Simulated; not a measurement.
# Filling a parabolic well with ω = 0.127 hartree*, with a point charge of +1 at the centre, 21 to 31 electrons, part 2 of 3

a radial solver, non-relativistic spin-polarised Kohn-Sham, PBE, spherically averaged shells. The steps go on from the part before.

### Step 8. N = 27

Next run: add 1f up. Settings:

```ini
kind = parabolic
xc = PBE
omega = 0.127  # hartree
z = 1  # e
electrons = 27
background = 0  # e
configuration = 1s2 1p6 1d10 2s2 1f(up 7, down 0)
```

The program writes no log. Results of the run, from its result record (rounded, main fields):

```text
{
  "status": "converged",
  "energy_total [hartree]": 49.627274,
  "energy_kinetic [hartree]": 2.480027,
  "energy_external [hartree]": 12.99155,
  "energy_hartree [hartree]": 38.23783,
  "energy_xc [hartree]": -4.082141,
  "energy_background [hartree]": 0.0,
  "orbitals [level, occupation, hartree, mean radius in bohr]": [
    ["1s up", 1, 3.115, 2.78842],
    ["1p up", 3, 3.18109, 8.62529],
    ["1d up", 5, 3.21166, 9.28759],
    ["2s up", 1, 3.17567, 8.12985],
    ["1f up", 7, 3.24961, 9.78258],
    ["1s down", 1, 3.11166, 2.74328],
    ["1p down", 3, 3.19198, 7.95893],
    ["1d down", 5, 3.22806, 8.88387],
    ["2s down", 1, 3.18866, 7.63085]
  ],
  "r2_mean [bohr^2]": 80.31538,
  "mag [bohr magneton]": 7,
  "err": 6.3e-10
}
```

Next run: add 1f down. Changed: configuration = 1s2 1p6 1d10 2s2 1f(up 6, down 1).

Result:

```text
{
  "status": "converged",
  "energy_total [hartree]": 49.6443079,
  "energy_kinetic [hartree]": 2.474821,
  "energy_external [hartree]": 12.99924,
  "energy_hartree [hartree]": 38.231,
  "energy_xc [hartree]": -4.060753,
  "energy_background [hartree]": 0.0,
  "orbitals [level, occupation, hartree, mean radius in bohr]": [
    ["1s up", 1, 3.11314, 2.75265],
    ["1p up", 3, 3.18232, 8.54683],
    ["1d up", 5, 3.21349, 9.24833],
    ["2s up", 1, 3.17697, 8.10073],
    ["1f up", 6, 3.25178, 9.76395],
    ["1s down", 1, 3.11077, 2.72734],
    ["1p down", 3, 3.18996, 8.07474],
    ["1d down", 5, 3.225, 8.96515],
    ["2s down", 1, 3.1861, 7.74311],
    ["1f down", 1, 3.26584, 9.59805]
  ],
  "r2_mean [bohr^2]": 80.3433,
  "mag [bohr magneton]": 5,
  "err": 8.5e-10
}
```

Next run: add 2p up. Changed: configuration = 1s2 1p6 1d10 2s2 1f(up 6, down 0) 2p(up 1, down 0).

Result:

```text
{
  "status": "converged",
  "energy_total [hartree]": 49.6611004,
  "energy_kinetic [hartree]": 2.47332,
  "energy_external [hartree]": 12.9997,
  "energy_hartree [hartree]": 38.23778,
  "energy_xc [hartree]": -4.049698,
  "energy_background [hartree]": 0.0,
  "orbitals [level, occupation, hartree, mean radius in bohr]": [
    ["1s up", 1, 3.12279, 3.23723],
    ["1p up", 3, 3.18002, 8.56902],
    ["1d up", 5, 3.21103, 9.27643],
    ["2s up", 1, 3.17778, 7.82694],
    ["1f up", 6, 3.24908, 9.79043],
    ["2p up", 1, 3.2817, 7.60501],
    ["1s down", 1, 3.12581, 2.86397],
    ["1p down", 3, 3.19321, 8.29518],
    ["1d down", 5, 3.22638, 9.03224],
    ["2s down", 1, 3.18892, 7.72834]
  ],
  "r2_mean [bohr^2]": 80.36054,
  "mag [bohr magneton]": 7,
  "err": 1.6e-09
}
```

| candidate | configuration | above the lowest (hartree*) |
| --- | --- | --- |
| add 1f up | 1s2 1p6 1d10 2s2 1f(up 7, down 0) | lowest |
| add 1f down | 1s2 1p6 1d10 2s2 1f(up 6, down 1) | 0.0170 |
| add 2p up | 1s2 1p6 1d10 2s2 1f(up 6, down 0) 2p(up 1, down 0) | 0.0338 |

Kept: 1s2 1p6 1d10 2s2 1f(up 7, down 0).

From the same record, its empty bound levels (hartree) and its density (bohr, e/bohr³):

```text
empty: [["2p up", 3.2855], ["1g up", 3.2943], ["2d up", 3.3415], ["1f down", 3.2697], ["2p down", 3.2902], ["1g down", 3.3167], ["2d down", 3.347]]
r: [0.3585, 1.259, 2.16, 3.061, 3.962, 4.862, 5.763, 6.664, 7.565, 8.466, 9.366, 10.27, 11.17, 12.07, 12.97, 13.87, 14.77, 15.67, 16.57, 17.47]
n: [0.1911, 0.03789, 0.009895, 0.003662, 0.002504, 0.002777, 0.003488, 0.004221, 0.004723, 0.004791, 0.00429, 0.003264, 0.002021, 0.0009648, 0.0003542, 0.0001029, 2.329e-05, 4.05e-06, 5.461e-07, 5.685e-08]
```

### Step 9. N = 28

Next run: add 1f down. Settings:

```ini
kind = parabolic
xc = PBE
omega = 0.127  # hartree
z = 1  # e
electrons = 28
background = 0  # e
configuration = 1s2 1p6 1d10 2s2 1f(up 7, down 1)
```

The program writes no log. Results of the run, from its result record (rounded, main fields):

```text
{
  "status": "converged",
  "energy_total [hartree]": 52.9369455,
  "energy_kinetic [hartree]": 2.548902,
  "energy_external [hartree]": 14.04323,
  "energy_hartree [hartree]": 40.55931,
  "energy_xc [hartree]": -4.21449,
  "energy_background [hartree]": 0.0,
  "orbitals [level, occupation, hartree, mean radius in bohr]": [
    ["1s up", 1, 3.1959, 2.71324],
    ["1p up", 3, 3.26555, 8.65278],
    ["1d up", 5, 3.29595, 9.35583],
    ["2s up", 1, 3.25985, 8.23816],
    ["1f up", 7, 3.33336, 9.87006],
    ["1s down", 1, 3.19311, 2.69675],
    ["1p down", 3, 3.27428, 8.0843],
    ["1d down", 5, 3.30923, 9.0178],
    ["2s down", 1, 3.27033, 7.79461],
    ["1f down", 1, 3.3496, 9.67371]
  ],
  "r2_mean [bohr^2]": 82.46095,
  "mag [bohr magneton]": 6,
  "err": 1.2e-09
}
```

Next run: add 2p up. Changed: configuration = 1s2 1p6 1d10 2s2 1f(up 7, down 0) 2p(up 1, down 0).

Result:

```text
{
  "status": "converged",
  "energy_total [hartree]": 52.9511157,
  "energy_kinetic [hartree]": 2.546863,
  "energy_external [hartree]": 14.04267,
  "energy_hartree [hartree]": 40.56587,
  "energy_xc [hartree]": -4.204288,
  "energy_background [hartree]": 0.0,
  "orbitals [level, occupation, hartree, mean radius in bohr]": [
    ["1s up", 1, 3.20547, 3.17559],
    ["1p up", 3, 3.26328, 8.66592],
    ["1d up", 5, 3.2936, 9.37848],
    ["2s up", 1, 3.26051, 7.97839],
    ["1f up", 7, 3.33082, 9.89267],
    ["2p up", 1, 3.36281, 7.64692],
    ["1s down", 1, 3.20803, 2.80729],
    ["1p down", 3, 3.27768, 8.32132],
    ["1d down", 5, 3.31065, 9.09138],
    ["2s down", 1, 3.27312, 7.81593]
  ],
  "r2_mean [bohr^2]": 82.4725,
  "mag [bohr magneton]": 8,
  "err": 1.1e-09
}
```

Next run: add 2p down. Changed: configuration = 1s2 1p6 1d10 2s2 1f(up 7, down 0) 2p(up 0, down 1).

Result:

```text
{
  "status": "converged",
  "energy_total [hartree]": 52.956687,
  "energy_kinetic [hartree]": 2.55397,
  "energy_external [hartree]": 14.04551,
  "energy_hartree [hartree]": 40.56203,
  "energy_xc [hartree]": -4.204818,
  "energy_background [hartree]": 0.0,
  "orbitals [level, occupation, hartree, mean radius in bohr]": [
    ["1s up", 1, 3.21115, 3.02187],
    ["1p up", 3, 3.26539, 8.83682],
    ["1d up", 5, 3.29442, 9.41229],
    ["2s up", 1, 3.26032, 8.05571],
    ["1f up", 7, 3.33134, 9.87891],
    ["1s down", 1, 3.20429, 3.03491],
    ["1p down", 3, 3.27431, 8.11228],
    ["1d down", 5, 3.30902, 9.05236],
    ["2s down", 1, 3.27311, 7.66056],
    ["2p down", 1, 3.36885, 7.90952]
  ],
  "r2_mean [bohr^2]": 82.49237,
  "mag [bohr magneton]": 6,
  "err": 9.3e-10
}
```

Next run: move 1f down to 2p up: the same state as a run above.

Next run: move 1f up to 1f down. Changed: configuration = 1s2 1p6 1d10 2s2 1f(up 6, down 2).

Result:

```text
{
  "status": "converged",
  "energy_total [hartree]": 52.9503818,
  "energy_kinetic [hartree]": 2.544737,
  "energy_external [hartree]": 14.04924,
  "energy_hartree [hartree]": 40.55401,
  "energy_xc [hartree]": -4.197613,
  "energy_background [hartree]": 0.0,
  "orbitals [level, occupation, hartree, mean radius in bohr]": [
    ["1s up", 1, 3.19437, 2.69135],
    ["1p up", 3, 3.26676, 8.57102],
    ["1d up", 5, 3.29778, 9.31397],
    ["2s up", 1, 3.2612, 8.19346],
    ["1f up", 6, 3.33554, 9.84922],
    ["1s down", 1, 3.19252, 2.6836],
    ["1p down", 3, 3.2725, 8.19459],
    ["1d down", 5, 3.30651, 9.09211],
    ["2s down", 1, 3.26809, 7.89826],
    ["1f down", 2, 3.34621, 9.72071]
  ],
  "r2_mean [bohr^2]": 82.48219,
  "mag [bohr magneton]": 4,
  "err": 1.8e-09
}
```

| candidate | configuration | above the lowest (hartree*) |
| --- | --- | --- |
| add 1f down | 1s2 1p6 1d10 2s2 1f(up 7, down 1) | lowest |
| add 2p up | 1s2 1p6 1d10 2s2 1f(up 7, down 0) 2p(up 1, down 0) | 0.0142 |
| add 2p down | 1s2 1p6 1d10 2s2 1f(up 7, down 0) 2p(up 0, down 1) | 0.0197 |
| move 1f down to 2p up | 1s2 1p6 1d10 2s2 1f(up 7, down 0) 2p(up 1, down 0) | 0.0142 |
| move 1f up to 1f down | 1s2 1p6 1d10 2s2 1f(up 6, down 2) | 0.0134 |

The series goes on from 1s2 1p6 1d10 2s2 1f(up 7, down 1).

### Step 10. N = 29

Next run: add 1f down. Settings:

```ini
kind = parabolic
xc = PBE
omega = 0.127  # hartree
z = 1  # e
electrons = 29
background = 0  # e
configuration = 1s2 1p6 1d10 2s2 1f(up 7, down 2)
```

The program writes no log. Results of the run, from its result record (rounded, main fields):

```text
{
  "status": "converged",
  "energy_total [hartree]": 56.3263168,
  "energy_kinetic [hartree]": 2.616196,
  "energy_external [hartree]": 15.12127,
  "energy_hartree [hartree]": 42.93868,
  "energy_xc [hartree]": -4.34983,
  "energy_background [hartree]": 0.0,
  "orbitals [level, occupation, hartree, mean radius in bohr]": [
    ["1s up", 1, 3.27612, 2.65606],
    ["1p up", 3, 3.34903, 8.67584],
    ["1d up", 5, 3.3793, 9.42104],
    ["2s up", 1, 3.34315, 8.32563],
    ["1f up", 7, 3.4162, 9.9548],
    ["1s down", 1, 3.27384, 2.65579],
    ["1p down", 3, 3.35586, 8.2023],
    ["1d down", 5, 3.38981, 9.1446],
    ["2s down", 1, 3.35139, 7.94575],
    ["1f down", 2, 3.42905, 9.79615]
  ],
  "r2_mean [bohr^2]": 84.56881,
  "mag [bohr magneton]": 5,
  "err": 9.2e-10
}
```

Next run: add 2p up. Changed: configuration = 1s2 1p6 1d10 2s2 1f(up 7, down 1) 2p(up 1, down 0).

Result:

```text
{
  "status": "converged",
  "energy_total [hartree]": 56.3411325,
  "energy_kinetic [hartree]": 2.615238,
  "energy_external [hartree]": 15.12135,
  "energy_hartree [hartree]": 42.94315,
  "energy_xc [hartree]": -4.338605,
  "energy_background [hartree]": 0.0,
  "orbitals [level, occupation, hartree, mean radius in bohr]": [
    ["1s up", 1, 3.28596, 3.07129],
    ["1p up", 3, 3.3468, 8.69216],
    ["1d up", 5, 3.37696, 9.44583],
    ["2s up", 1, 3.34359, 8.11462],
    ["1f up", 7, 3.41366, 9.97879],
    ["2p up", 1, 3.44287, 7.71286],
    ["1s down", 1, 3.28876, 2.75657],
    ["1p down", 3, 3.35899, 8.4453],
    ["1d down", 5, 3.39099, 9.21788],
    ["2s down", 1, 3.35393, 7.9819],
    ["1f down", 1, 3.4296, 9.80366]
  ],
  "r2_mean [bohr^2]": 84.58317,
  "mag [bohr magneton]": 7,
  "err": 1.5e-09
}
```

Next run: add 2p down. Changed: configuration = 1s2 1p6 1d10 2s2 1f(up 7, down 1) 2p(up 0, down 1).

Result:

```text
{
  "status": "converged",
  "energy_total [hartree]": 56.3455261,
  "energy_kinetic [hartree]": 2.621404,
  "energy_external [hartree]": 15.12358,
  "energy_hartree [hartree]": 42.94008,
  "energy_xc [hartree]": -4.339539,
  "energy_background [hartree]": 0.0,
  "orbitals [level, occupation, hartree, mean radius in bohr]": [
    ["1s up", 1, 3.2915, 2.89883],
    ["1p up", 3, 3.34902, 8.88031],
    ["1d up", 5, 3.3778, 9.48421],
    ["2s up", 1, 3.34347, 8.22042],
    ["1f up", 7, 3.41417, 9.96562],
    ["1s down", 1, 3.285, 2.98339],
    ["1p down", 3, 3.35573, 8.22202],
    ["1d down", 5, 3.38952, 9.17328],
    ["2s down", 1, 3.35388, 7.81661],
    ["1f down", 1, 3.42852, 9.82738],
    ["2p down", 1, 3.44772, 7.93922]
  ],
  "r2_mean [bohr^2]": 84.59899,
  "mag [bohr magneton]": 5,
  "err": 1.1e-09
}
```

Next run: move 1f down to 2p up: the same state as a run above.

Next run: move 1f up to 1f down. Changed: configuration = 1s2 1p6 1d10 2s2 1f(up 6, down 3).

Result:

```text
{
  "status": "converged",
  "energy_total [hartree]": 56.3365437,
  "energy_kinetic [hartree]": 2.612981,
  "energy_external [hartree]": 15.12582,
  "energy_hartree [hartree]": 42.93472,
  "energy_xc [hartree]": -4.336975,
  "energy_background [hartree]": 0.0,
  "orbitals [level, occupation, hartree, mean radius in bohr]": [
    ["1s up", 1, 3.27487, 2.64364],
    ["1p up", 3, 3.35022, 8.59094],
    ["1d up", 5, 3.38111, 9.37683],
    ["2s up", 1, 3.34451, 8.26974],
    ["1f up", 6, 3.41838, 9.93208],
    ["1s down", 1, 3.27352, 2.64488],
    ["1p down", 3, 3.35427, 8.30824],
    ["1d down", 5, 3.38736, 9.21301],
    ["2s down", 1, 3.34941, 8.04253],
    ["1f down", 3, 3.42601, 9.83833]
  ],
  "r2_mean [bohr^2]": 84.58441,
  "mag [bohr magneton]": 3,
  "err": 6.1e-10
}
```

| candidate | configuration | above the lowest (hartree*) |
| --- | --- | --- |
| add 1f down | 1s2 1p6 1d10 2s2 1f(up 7, down 2) | lowest |
| add 2p up | 1s2 1p6 1d10 2s2 1f(up 7, down 1) 2p(up 1, down 0) | 0.0148 |
| add 2p down | 1s2 1p6 1d10 2s2 1f(up 7, down 1) 2p(up 0, down 1) | 0.0192 |
| move 1f down to 2p up | 1s2 1p6 1d10 2s2 1f(up 7, down 1) 2p(up 1, down 0) | 0.0148 |
| move 1f up to 1f down | 1s2 1p6 1d10 2s2 1f(up 6, down 3) | 0.0102 |

Kept: 1s2 1p6 1d10 2s2 1f(up 7, down 2).

### Step 11. N = 30

Next run: add 1f down. Settings:

```ini
kind = parabolic
xc = PBE
omega = 0.127  # hartree
z = 1  # e
electrons = 30
background = 0  # e
configuration = 1s2 1p6 1d10 2s2 1f(up 7, down 3)
```

The program writes no log. Results of the run, from its result record (rounded, main fields):

```text
{
  "status": "converged",
  "energy_total [hartree]": 59.7948725,
  "energy_kinetic [hartree]": 2.681972,
  "energy_external [hartree]": 16.22559,
  "energy_hartree [hartree]": 45.37501,
  "energy_xc [hartree]": -4.487702,
  "energy_background [hartree]": 0.0,
  "orbitals [level, occupation, hartree, mean radius in bohr]": [
    ["1s up", 1, 3.35566, 2.61182],
    ["1p up", 3, 3.43157, 8.69449],
    ["1d up", 5, 3.46172, 9.48343],
    ["2s up", 1, 3.42557, 8.39724],
    ["1f up", 7, 3.49815, 10.0371],
    ["1s down", 1, 3.35387, 2.61968],
    ["1p down", 3, 3.43671, 8.31421],
    ["1d down", 5, 3.46974, 9.26534],
    ["2s down", 1, 3.43182, 8.08621],
    ["1f down", 3, 3.50796, 9.91355]
  ],
  "r2_mean [bohr^2]": 86.64224,
  "mag [bohr magneton]": 4,
  "err": 1.6e-09
}
```

Next run: add 2p up. Changed: configuration = 1s2 1p6 1d10 2s2 1f(up 7, down 2) 2p(up 1, down 0).

Result:

```text
{
  "status": "converged",
  "energy_total [hartree]": 59.8101581,
  "energy_kinetic [hartree]": 2.681976,
  "energy_external [hartree]": 16.22619,
  "energy_hartree [hartree]": 45.37764,
  "energy_xc [hartree]": -4.475644,
  "energy_background [hartree]": 0.0,
  "orbitals [level, occupation, hartree, mean radius in bohr]": [
    ["1s up", 1, 3.36571, 2.98868],
    ["1p up", 3, 3.42939, 8.71478],
    ["1d up", 5, 3.4594, 9.51067],
    ["2s up", 1, 3.42585, 8.22678],
    ["1f up", 7, 3.49562, 10.0626],
    ["2p up", 1, 3.52223, 7.78066],
    ["1s down", 1, 3.36876, 2.71145],
    ["1p down", 3, 3.43961, 8.56142],
    ["1d down", 5, 3.47074, 9.33756],
    ["2s down", 1, 3.43413, 8.13513],
    ["1f down", 2, 3.50836, 9.92013]
  ],
  "r2_mean [bohr^2]": 86.65876,
  "mag [bohr magneton]": 6,
  "err": 1.4e-09
}
```

Next run: add 2p down. Changed: configuration = 1s2 1p6 1d10 2s2 1f(up 7, down 2) 2p(up 0, down 1).

Result:

```text
{
  "status": "converged",
  "energy_total [hartree]": 59.8135445,
  "energy_kinetic [hartree]": 2.687177,
  "energy_external [hartree]": 16.22792,
  "energy_hartree [hartree]": 45.37522,
  "energy_xc [hartree]": -4.476775,
  "energy_background [hartree]": 0.0,
  "orbitals [level, occupation, hartree, mean radius in bohr]": [
    ["1s up", 1, 3.37107, 2.80343],
    ["1p up", 3, 3.43172, 8.9203],
    ["1d up", 5, 3.46027, 9.55367],
    ["2s up", 1, 3.42581, 8.35533],
    ["1f up", 7, 3.49612, 10.0501],
    ["1s down", 1, 3.36496, 2.93624],
    ["1p down", 3, 3.43645, 8.32477],
    ["1d down", 5, 3.4694, 9.28794],
    ["2s down", 1, 3.43404, 7.96145],
    ["1f down", 2, 3.50743, 9.94017],
    ["2p down", 1, 3.52606, 7.97176]
  ],
  "r2_mean [bohr^2]": 86.67107,
  "mag [bohr magneton]": 4,
  "err": 1.7e-09
}
```

Next run: move 1f up to 1f down. Changed: configuration = 1s2 1p6 1d10 2s2 1f(up 6, down 4).

Result:

```text
{
  "status": "converged",
  "energy_total [hartree]": 59.8022032,
  "energy_kinetic [hartree]": 2.67963,
  "energy_external [hartree]": 16.22883,
  "energy_hartree [hartree]": 45.37222,
  "energy_xc [hartree]": -4.478475,
  "energy_background [hartree]": 0.0,
  "orbitals [level, occupation, hartree, mean radius in bohr]": [
    ["1s up", 1, 3.35465, 2.60609],
    ["1p up", 3, 3.43273, 8.60643],
    ["1d up", 5, 3.46353, 9.43695],
    ["2s up", 1, 3.42694, 8.33278],
    ["1f up", 6, 3.50034, 10.0127],
    ["1s down", 1, 3.35377, 2.61054],
    ["1p down", 3, 3.43529, 8.41691],
    ["1d down", 5, 3.46751, 9.32887],
    ["2s down", 1, 3.43004, 8.17772],
    ["1f down", 4, 3.5052, 9.95161]
  ],
  "r2_mean [bohr^2]": 86.65303,
  "mag [bohr magneton]": 2,
  "err": 1e-09
}
```

| candidate | configuration | above the lowest (hartree*) |
| --- | --- | --- |
| add 1f down | 1s2 1p6 1d10 2s2 1f(up 7, down 3) | lowest |
| add 2p up | 1s2 1p6 1d10 2s2 1f(up 7, down 2) 2p(up 1, down 0) | 0.0153 |
| add 2p down | 1s2 1p6 1d10 2s2 1f(up 7, down 2) 2p(up 0, down 1) | 0.0187 |
| move 1f up to 1f down | 1s2 1p6 1d10 2s2 1f(up 6, down 4) | 0.00733 |

The series goes on from 1s2 1p6 1d10 2s2 1f(up 7, down 3).

From the same record, its empty bound levels (hartree) and its density (bohr, e/bohr³):

```text
empty: [["2p up", 3.5253], ["1g up", 3.5406], ["2d up", 3.5801], ["2p down", 3.5272], ["1g down", 3.5515], ["2d down", 3.5825]]
r: [0.3723, 1.308, 2.244, 3.179, 4.115, 5.05, 5.986, 6.921, 7.857, 8.793, 9.728, 10.66, 11.6, 12.54, 13.47, 14.41, 15.34, 16.28, 17.21, 18.15]
n: [0.186, 0.03499, 0.008837, 0.003287, 0.00237, 0.00273, 0.003473, 0.004223, 0.004746, 0.004838, 0.004345, 0.003303, 0.002011, 0.0009277, 0.0003269, 8.809e-05, 1.836e-05, 2.825e-06, 3.354e-07, 2.964e-08]
```

[end of part 2 of 3]
